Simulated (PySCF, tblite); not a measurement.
# C2H5NSe2Si: geometry, infrared bands and NMR shifts

Wanted: the infrared bands and NMR shifts of C2H5NSe2Si (`N#CC[Se][Se][SiH3]`), by calculation.

Computed with tblite 0.8.0 and PySCF 2.14.0, with density-fitted response routines of our own, on a single molecule in the gas phase. Atoms count from 0, in the outputs and in this text.

## 1. The starting structure

11 atoms, charge 0, multiplicity 1; geometry from: force field or distance geometry start.

Bonds of the start (Å): N0–C1 1.16, C1–C2 1.44, C2–Se3 1.95, Se3–Se4 2.35, Se4–Si5 2.27, C2–H6 1.12, C2–H7 1.10, Si5–H8 1.48, Si5–H9 1.48, Si5–H10 1.47.

## 2. Optimising the geometry with GFN2-xTB

What the job is given:

```
{"job": {"kind": "relax", "xc": "GFN2-xTB", "basis": "xTB"}, "charge": 0, "multiplicity": 1}
N     -2.538000    -1.791300     1.107800
C     -2.453700    -0.666200     0.817900
C     -2.307000     0.718700     0.460400
Se    -0.522700     1.317000     0.964600
Se     0.933000     0.663300    -0.766600
Si     2.787200    -0.426100    -0.050500
H     -3.030200     1.380200     0.999900
H     -2.377000     0.849700    -0.630900
H      3.415100    -1.078900    -1.226000
H      2.366000    -1.482100     0.901800
H      3.732600     0.518300     0.555200
```

On the command line:

```console
$ OMP_NUM_THREADS=1 python probes_run.py task.json out
```

The driver reads the jobs from task.json and runs them one after another.

What it wrote:

```text
step      E/eV     max force
  0    -485.23252    2.581
  1    -485.14355    8.085
  2    -485.34451    0.650
  3    -485.36330    0.440
  4    -485.37995    0.353
  5    -485.38690    0.292
  6    -485.39526    0.272
  7    -485.40176    0.291
  8    -485.41111    0.266
  9    -485.42132    0.282
 10    -485.43172    0.290
 11    -485.43946    0.215
 12    -485.44343    0.160
 13    -485.44613    0.189
 14    -485.44972    0.179
 15    -485.45312    0.187
 16    -485.45582    0.149
 17    -485.45766    0.109
 18    -485.45915    0.104
 19    -485.46092    0.121
 20    -485.46350    0.146
 21    -485.46647    0.183
 22    -485.46878    0.143
 23    -485.47018    0.086
 24    -485.47127    0.086
 25    -485.47223    0.084
 26    -485.47314    0.081
 27    -485.47410    0.082
 28    -485.47515    0.090
 29    -485.47620    0.094
 30    -485.47704    0.079
 31    -485.47762    0.070
 32    -485.47820    0.081
 33    -485.47892    0.097
 34    -485.47967    0.075
 35    -485.48037    0.072
 36    -485.48111    0.075
 37    -485.48216    0.132
 38    -485.48381    0.177
 39    -485.48600    0.157
 40    -485.48816    0.141
 41    -485.49018    0.163
 42    -485.49231    0.156
 43    -485.49466    0.185
 44    -485.49716    0.145
 45    -485.49973    0.137
 46    -485.50282    0.157
 47    -485.50721    0.236
 48    -485.51271    0.279
 49    -485.51104    0.945
 50    -485.51914    0.264
 51    -485.51904    0.501
 52    -485.52608    0.187
 53    -485.52850    0.169
 54    -485.53073    0.121
 55    -485.53482    0.175
 56    -485.53712    0.176
 57    -485.54170    0.102
 58    -485.54338    0.129
 59    -485.54463    0.126
 60    -485.54564    0.147
 61    -485.54725    0.145
 62    -485.54932    0.162
 63    -485.55208    0.155
 64    -485.55485    0.122
 65    -485.55730    0.212
 66    -485.55855    0.107
 67    -485.55928    0.081
 68    -485.55978    0.059
 69    -485.56040    0.055
 70    -485.56087    0.049
 71    -485.56115    0.045
 72    -485.56134    0.029
 73    -485.56153    0.028
 74    -485.56169    0.049
 75    -485.56180    0.058
 76    -485.56189    0.058
 77    -485.56199    0.038
 78    -485.56207    0.021
 79    -485.56211    0.012
 80    -485.56212    0.009
```

Relaxation path: (not every step is listed) (the energy doesn't fall at every step)

```
step  energy from step 0 (eV)  largest force (eV/Å)
   0                   0.0000                2.5806
   1                   0.0890                8.0853
   2                  -0.1120                0.6504
   3                  -0.1308                0.4398
   4                  -0.1474                0.3534
   5                  -0.1544                0.2923
   6                  -0.1627                0.2725
   7                  -0.1692                0.2905
   8                  -0.1786                0.2657
  14                  -0.2172                0.1789
  20                  -0.2310                0.1460
  26                  -0.2406                0.0807
  32                  -0.2457                0.0812
  38                  -0.2513                0.1772
  44                  -0.2646                0.1450
  50                  -0.2866                0.2643
  56                  -0.3046                0.1756
  62                  -0.3168                0.1624
  68                  -0.3273                0.0586
  74                  -0.3292                0.0486
  75                  -0.3293                0.0583
  76                  -0.3294                0.0576
  77                  -0.3295                0.0377
  78                  -0.3295                0.0205
  79                  -0.3296                0.0117
  80                  -0.3296                0.0089
```

Close pairs (by a distance rule), those that changed most:

```
   bond  before (Å)  after (Å)  change (Å)
 C2–Se3       1.948      2.014      +0.065
Se4–Si5       2.267      2.323      +0.057
Se3–Se4       2.354      2.302      -0.052
 Si5–H9       1.483      1.455      -0.028
 Si5–H8       1.484      1.456      -0.028
  C2–H6       1.119      1.091      -0.027
  N0–C1       1.165      1.144      -0.020
  C1–C2       1.438      1.426      -0.012
```

The next job starts from the end point, and lists it.

## 3. Infrared spectrum with GFN2-xTB

What the job is given:

```
{"job": {"kind": "ir", "xc": "GFN2-xTB", "basis": "xTB"}, "charge": 0, "multiplicity": 1}
N     -1.360196    -1.736860     0.967211
C     -1.690601    -0.662629     0.751078
C     -2.025947     0.694124     0.469201
Se    -0.363835     1.826093     0.570932
Se     0.876492     0.894413    -1.130141
Si     2.246023    -0.551484     0.066275
H     -2.709331     1.097997     1.218075
H     -2.443569     0.796795    -0.534316
H      3.026576    -1.167666    -0.997072
H      1.393955    -1.472098     0.802761
H      3.055856     0.283985     0.949714
```

What it wrote:

```text
mode    cm-1     km/mol
  1      34.3      6.30
  2      57.7      3.98
  3      62.3      2.66
  4      90.7      0.86
  5     112.3      3.57
  6     156.8      5.22
  7     263.1      0.93
  8     330.6     22.76
  9     367.2      1.39
 10     408.8      4.58
 11     512.7     24.84
 12     524.5     16.32
 13     570.8     29.04
 14     724.5    139.06
 15     741.0    609.11
 16     755.1    115.46
 17     765.8     61.06
 18     996.5      8.05
 19    1044.3      2.72
 20    1115.6      5.28
 21    1358.1     14.57
 22    2283.9    162.54
 23    2326.4    175.13
 24    2345.2    157.39
 25    2387.8    183.64
 26    2955.2      1.37
 27    2966.0      1.35
```

Which atoms move in the most intense modes:

```
cm⁻¹  km/mol                       atoms
 724   139.1  H8 59 %, H9 26 %, H10 11 %
 741   609.1  H10 33 %, H8 32 %, H9 25 %
 755   115.5           H10 49 %, H9 39 %
 766    61.1   H7 30 %, H6 29 %, C2 25 %
2284   162.5                    H10 96 %
2326   175.1            H8 85 %, H9 12 %
2345   157.4            H9 84 %, H8 11 %
2388   183.6            C1 60 %, N0 39 %
```

## 4. Shielding tensors: PBE0/pcSseg-1

Same as in step 3 but for these lines:

```diff
@@ -1,2 +1,2 @@
-{"job": {"kind": "ir", "xc": "GFN2-xTB", "basis": "xTB"}, "charge": 0, "multiplicity": 1}
+{"job": {"kind": "nmr", "xc": "PBE0", "basis": "pcSseg-1"}, "charge": 0, "multiplicity": 1}
 N     -1.360196    -1.736860     0.967211
```

With the program's defaults for keys left out, this is: GIAO PBE0/pcSseg-1 NMR shielding, non-relativistic, gas phase.

What it wrote:

```text
coarse grid: 48920 points
cycle   1  E = -5225.1286106551  dE = -1.449e+00  |g| = 1.017e+00  |ddm| = 3.465e+00
cycle   2  E = -5224.9800864784  dE =  1.485e-01  |g| = 1.076e+00  |ddm| = 1.172e+00
cycle   3  E = -5225.1135188530  dE = -1.334e-01  |g| = 6.117e-01  |ddm| = 1.121e+00
cycle   4  E = -5225.1932792972  dE = -7.976e-02  |g| = 7.387e-02  |ddm| = 3.921e-01
cycle   5  E = -5225.1937774765  dE = -4.982e-04  |g| = 2.096e-02  |ddm| = 7.565e-02
cycle   6  E = -5225.1938697721  dE = -9.230e-05  |g| = 6.680e-03  |ddm| = 3.049e-02
cycle   7  E = -5225.1938801643  dE = -1.039e-05  |g| = 1.243e-03  |ddm| = 7.609e-03
cycle   8  E = -5225.1938805290  dE = -3.647e-07  |g| = 4.385e-04  |ddm| = 2.116e-03
final grid: 98344 points
cycle   9  E = -5225.1938616026  dE =  4.060e-08  |g| = 7.408e-04  |ddm| = 1.727e-03
cycle  10  E = -5225.1938612884  dE =  3.142e-07  |g| = 1.434e-03  |ddm| = 1.801e-03
cycle  11  E = -5225.1938617135  dE = -4.251e-07  |g| = 2.224e-04  |ddm| = 1.095e-03
cycle  12  E = -5225.1938617250  dE = -1.150e-08  |g| = 1.796e-05  |ddm| = 2.070e-04
cycle  13  E = -5225.1938617251  dE = -1.000e-10  |g| = 3.593e-06  |ddm| = 2.265e-05
converged SCF energy = -5225.1938617251

GIAO shielding tensors (ppm)
atom      isotropic    diamagn.    paramagn.     s11        s22        s33       span
  0 N      -40.331     339.398    -379.729   -213.221   -191.442    283.670    496.891
  1 C       63.146     262.545    -199.399    -58.856    -41.205    289.499    348.356
  2 C      163.812     250.228     -86.416    141.748    166.496    183.192     41.444
  3 Se    1361.135    2997.953   -1636.818    982.139   1176.881   1924.385    942.246
  4 Se    1858.883    3000.986   -1142.102   1375.494   1662.446   2538.709   1163.216
  5 Si     401.279     879.489    -478.210    366.815    390.615    446.408     79.594
  6 H       29.120      27.348       1.772     22.743     26.126     38.492     15.750
  7 H       28.458      28.701      -0.244     23.000     26.934     35.439     12.439
  8 H       26.960      28.786      -1.826     22.573     24.221     34.086     11.512
  9 H       26.081      29.916      -3.835     20.076     26.817     31.350     11.273
 10 H       26.948      28.678      -1.730     22.507     25.066     33.270     10.764
```

Wall time 52 s (1 thread of Arm Neoverse N1, shared host); peak memory 0.77 GiB.

The references, computed at this level on geometries of the same kind, shield at (ppm): 1H TMS 31.72, 13C TMS 186.9, 29Si TMS 349.2, 15N NH3 267.7, 77Se Me2Se 1758. Their shielding less the atom's gives the shift. The references are single molecules in the gas phase, so shifts against H2O, NH3, PH3, H3PO4 or CFCl3 are not on the usual liquid scales and can be off by tens of ppm. Atoms listed in one row are averaged.

```
      atoms                                          environment  σ (ppm)  δ (ppm)
         C1                                       nitrile carbon     63.1    123.8
         C2                 sp3 CH2 bonded to Se, α to a nitrile    163.8     23.1
H8, H9, H10                   hydrogen on a silicon bonded to Se    26.66     5.05
     H6, H7  hydrogen on an sp3 CH2 bonded to Se, α to a nitrile    28.79     2.93
         N0                                     nitrile nitrogen    -40.3    308.1
        Se3                             selenium bonded to C, Se     1361      397
        Se4                            selenium bonded to Se, Si     1859     -101
        Si5                            silicon bonded to Se, 3 H    401.3    -52.1
```

The run also stored atomic charges by several schemes (e):

```
atoms  Mulliken    IAO  Hirshfeld  ESP fit
   N0     -0.25  -0.24      -0.21    -0.48
   C1      0.10   0.14       0.07     0.45
   C2     -0.26  -0.41      -0.07    -0.52
  Se3     -0.04   0.09       0.06    -0.01
  Se4     -0.32  -0.18      -0.06    -0.15
  Si5      0.53   0.50       0.28     0.31
```

Mayer bond orders: N0–C1 3.00, C1–C2 1.00, C2–Se3 0.97, Se3–Se4 1.12, Se4–Si5 0.84.

## 5. Results

| quantity | value |
| --- | --- |
| strongest single infrared mode (GFN2-xTB) | 741 cm⁻¹, 609 km/mol |
| zero-point energy (GFN2-xTB) | 37.5 kcal/mol |
| 13C shifts against TMS (PBE0/pcSseg-1) | 123.8, 23.1 ppm |
| 1H shifts against TMS (PBE0/pcSseg-1, means over atoms taken as alike) | 5.05, 2.93 ppm |
| 15N shifts against NH3 (PBE0/pcSseg-1) | 308.1 ppm |
| 77Se shifts against Me2Se (PBE0/pcSseg-1) | 397, -101 ppm |
| 29Si shifts against TMS (PBE0/pcSseg-1) | -52.1 ppm |

Over 80 steps the energy fell by 0.330 eV; of the close pairs, C2–Se3 changed most, 1.948 to 2.014 Å. All 27 modes are real, so the xTB geometry is a minimum. The strongest single mode, at 741 cm⁻¹, is spread over several atoms, H10, H8, H9 among them. GFN2-xTB is a fitted tight-binding method: band positions and strengths are rough. Its intensities can rank the bands wrongly. The most deshielded carbon is C1 (nitrile carbon), at 123.8 ppm: typical of a nitrile. At PBE0/pcSseg-1: Shielding is most anisotropic at Se4 (span 1163 ppm, paramagnetic term -1142 ppm). Spin-orbit coupling is left out, which matters for shieldings and couplings at and beside the heavy atoms.
